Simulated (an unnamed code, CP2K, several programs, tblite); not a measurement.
Energy against volume for Sr2SeS as one 4-atom ordering (P4/mmm) on the rocksalt lattice, at fixed shape and fractional coordinates, computed by several methods (PBE and r2SCAN, where shown, with plane waves in the unnamed code); the cell shown is that of r2SCAN. With free coordinates or axes held, a curve is too stiff, and on another method's shape its minimum isn't the method's own volume. Space group P4/mmm (No. 123), tetragonal; conventional cell a = 4.358 Å, c = 6.163 Å, 29.26 Å³ an atom. S has 6 Sr at 3.08 Å; Sr has 4 Se at 3.08 Å and 2 S at 3.08 Å; Se has 6 Sr at 3.08 Å; Sr has 4 S at 3.08 Å and 2 Se at 3.08 Å. Values at 0 K without nuclear motion; spin polarisation is off, and the phase may be a hypothetical one. Energies count from each curve's lowest point; fits are third-order Birch-Murnaghan.

```
CELL_PARAMETERS angstrom
4.35758 0.00000 0.00000
0.00000 4.35758 0.00000
0.00000 0.00000 6.16294
ATOMIC_POSITIONS crystal
S 0.00000 0.00000 0.00000
Sr 0.00000 0.00000 0.50000
Se 0.50000 0.50000 0.50000
Sr 0.50000 0.50000 0.00000
```

PBE/SZV (CP2K), on the shape of the cell shown:
```
V (Å³/atom)  E (meV/atom)
     25.745        296.07
     27.501        153.91
     29.256         66.89
     31.012         19.53
     32.767          0.00
```
The lowest point is an end point, so the minimum isn't bracketed.

PBE/DZVP (CP2K), on the shape of the cell shown:
```tsv
V (Å³/atom)	E (meV/atom)
25.745	94.14
27.501	25.23
29.256	0.00
31.012	6.69
32.767	36.80
```
V₀ = 29.70 Å³ an atom and B₀ = 45 GPa.

Task: GFN2-xTB (tblite), on the shape of the cell shown, as a cluster of 32 atoms at the zone centre, gives
```
V (Å³/atom)  E (meV/atom)
     25.745         45.65
     27.501         21.09
     29.256          6.80
     31.012          0.00
     32.767          0.47
```
This method gives a far smaller gap than DFT, or none.
What equilibrium volume and bulk modulus follow?

Result: V₀ = 31.80 Å³ an atom and B₀ = 10 GPa.

PBE, on the shape of its own relaxed cell:
```csv
V (Å³/atom),E (meV/atom)
27.765,15.97
28.651,3.66
29.537,0.00
30.423,3.72
31.309,13.73
```
V₀ = 29.51 Å³ an atom and B₀ = 45 GPa.

light PBE (260 eV, its own mesh), on the shape of the cell shown:
```tsv
V (Å³/atom)	E (meV/atom)
26.916	60.54
28.086	25.02
29.256	4.12
30.426	0.00
31.597	4.54
32.767	25.52
```
The points scatter about a smooth fit, as a low cutoff and a light mesh can make them, so no fit is quoted.

Spin-orbit coupling is left out.

Wall time of the runs, where recorded: PBE single point in the unnamed code (11 runs, 4 atoms), 0.48 to 2.6 s each on 2 threads. They ran on Arm Neoverse V2. Each time covers all that its run computed. The hosts were shared, so the times are rough. The unnamed code was a development build.
